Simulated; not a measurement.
# Zn2CdSe3: what a guessed cell relaxes into, part 2 of 2

The task: take a trial cell of Zn2CdSe3 to zero force and stress.

DFT PBE, scalar-relativistic, plane waves, PAW.

## 4. Second relaxation, mesh chosen anew

Contents of input.yaml:

```yaml
crystal:
  lattice:
    - [3.4634873278, -5.7979615489, 0.0]
    - [3.4634873278, 5.7979615489, 0.0]
    - [0.0, 0.0, 3.7274371472]
  atoms:
    - { symbol: Zn, position: [0.5, 0.0, 0.5] }
    - { symbol: Zn, position: [0.0, 0.5, 0.5] }
    - { symbol: Cd, position: [0.0, 0.0, 0.0] }
    - { symbol: Se, position: [0.7845133112, 0.2154866888, 0.0] }
    - { symbol: Se, position: [0.2154866888, 0.7845133112, 0.0] }
    - { symbol: Se, position: [0.5, 0.5, 0.5] }
basis:
  ecutwfc: 420
kpoints:
  mp_grid: { grid: [6, 6, 10] }
hamiltonian:
  xc: pbe
scf:
  occupations: { method: gaussian, width: 0.1 }
output:
  forces: true
  stress: true
  eigenvalues: true
relax:
  adjacent_minimum: "off"
  f_tol: 0.01
  max_steps: 80
  cell: { stress_tol: 0.05 }
```

Launch:

```console
> dft run input.yaml --threads 1 --pin off --max-ram 2560MiB --backend cpu --events-out ev --progress --plain --runs-dir out
```

Standard output, cut to the lines that bear on the results:

```text
Warning: RAYON_NUM_THREADS=1 ignored (pool sized by the plan → 1); use --threads N
[...]
Pseudopotentials: kind: paw
Pseudopotential: Zn, paw, valence charge 12, recommended cutoff 420 eV (normal), Zn.paw
Pseudopotential: Cd, paw, valence charge 20, recommended cutoff 420 eV (normal), Cd.paw
Pseudopotential: Se, paw, valence charge 16, recommended cutoff 420 eV (normal), Se.paw
Functional definition: PBE
[...]
Crystal: 6 atoms, lattice volume = 149.703 Å³
Basis set: ecut = 420 eV, 2917 PW (Γ), exchange–correlation on 96×96×50 points (8 copies of the dense FFT grid, shifted against one another)
Bands: 56, of which v1, the nominal top of the filled ones, is band 46 counted from 1 (45 counted from 0)
Symmetry: 8 space group operations
Space group: Cmmm (ITA 65), of the structure as read, at distance tolerance 5.3e-5 Å
k-points: 78 of 360
[...]
  P = ⅓ Tr σ = -0.0041 GPa (-0.041 kbar)
--- Band table (eV; the first three rows and the last of 78) ---
[...]
--- Relaxed structure (3 steps of the walk, 3 accepted, 1 SCFs on fresh bases) ---
  F+E_penalty+E_count = -31300.25821086 eV   max|allowed force component| = 4.769e-3 eV/Å   (the final SCF, on the basis selected at the relaxed cell)
  cell:  # Å, volume = 149.5124 Å³
    - [3.4711669264264287, -5.793646047124625, 5.493049244458664e-34]
    - [3.4711669264264287, 5.793646047124625, -5.021953765022124e-34]
    - [2.5349865954975876e-35, -3.379982127330116e-34, 3.717232027690611]
  atoms:
    - { symbol: Zn, position: [0.5, 2.7755575615628914e-17, 0.49999999999999994] }
    - { symbol: Zn, position: [2.7755575615628914e-17, 0.5, 0.49999999999999994] }
    - { symbol: Cd, position: [-3.169973013068078e-37, -3.1878338646851055e-36, 0.0] }
    - { symbol: Se, position: [0.7845200645253958, 0.21547993547460415, -2.1382117680737565e-50] }
    - { symbol: Se, position: [0.21547993547460415, 0.7845200645253958, 3.207317652110635e-50] }
    - { symbol: Se, position: [0.5, 0.5, 0.49999999999999994] }
```

Run time: 2.4 min. Hardware: 1 thread of Arm Neoverse V1, shared host; peak memory 0.74 GiB.

Step by step:

```
step  energy from step 1 (eV/cell)  largest force component (eV/Å)  pressure (GPa)  volume (Å³)
   1                        0.0000                          0.0144           -0.07       149.70
   2                       -0.0004                          0.0135           -0.01       149.55
   3                       -0.0004                          0.0048            0.00       149.51
   4                       -0.0004                          0.0048            0.00       149.51
```

Step 1 is the start. Step 4 repeats the geometry before it on a plane-wave basis chosen anew for that cell, so its energy need not be comparable with the rows above.

Lengths and angles in the start's conventional setting:

|  | before | after | change |
| --- | --- | --- | --- |
| a (Å) | 6.927 | 6.942 | +0.2 % |
| b (Å) | 11.596 | 11.587 | -0.1 % |
| c (Å) | 3.727 | 3.717 | -0.3 % |
| volume (Å³/atom) | 24.95 | 24.92 | -0.1 % |
| shortest distance (Å) | 2.499 | 2.497 | -0.1 % |
| space group (0.01 Å) | Cmmm | Cmmm | same |

The run keeps the 8 symmetry operations of the start, so it could not have lowered the symmetry.

## 5. Outcome

This closing draws on all 2 parts. Changes of volume or cell count from the first structure of part 1.

| quantity | value |
| --- | --- |
| symmetry at the end (tolerance 0.05 Å) | space group Cmmm (No. 65) |
| conventional cell | a = 6.942 Å, b = 11.587 Å, c = 3.717 Å, α = 90.00°, β = 90.00°, γ = 90.00° |
| volume | 24.92 Å³/atom |
| energy over the elements | -0.08 eV/atom |
| gap on the mesh | none (metal) |

What this shows: The space group Cmmm (No. 65) is kept, and the volume per atom grows by 10.7 % from the first guess. It lies below the elements, which doesn't yet make it stable: competing phases were not computed in this session. No finished test with a distortion of lower symmetry is shown, so the end may be a saddle point. Spin polarisation is off in the runs that give these values; a magnetic solution could lie lower.
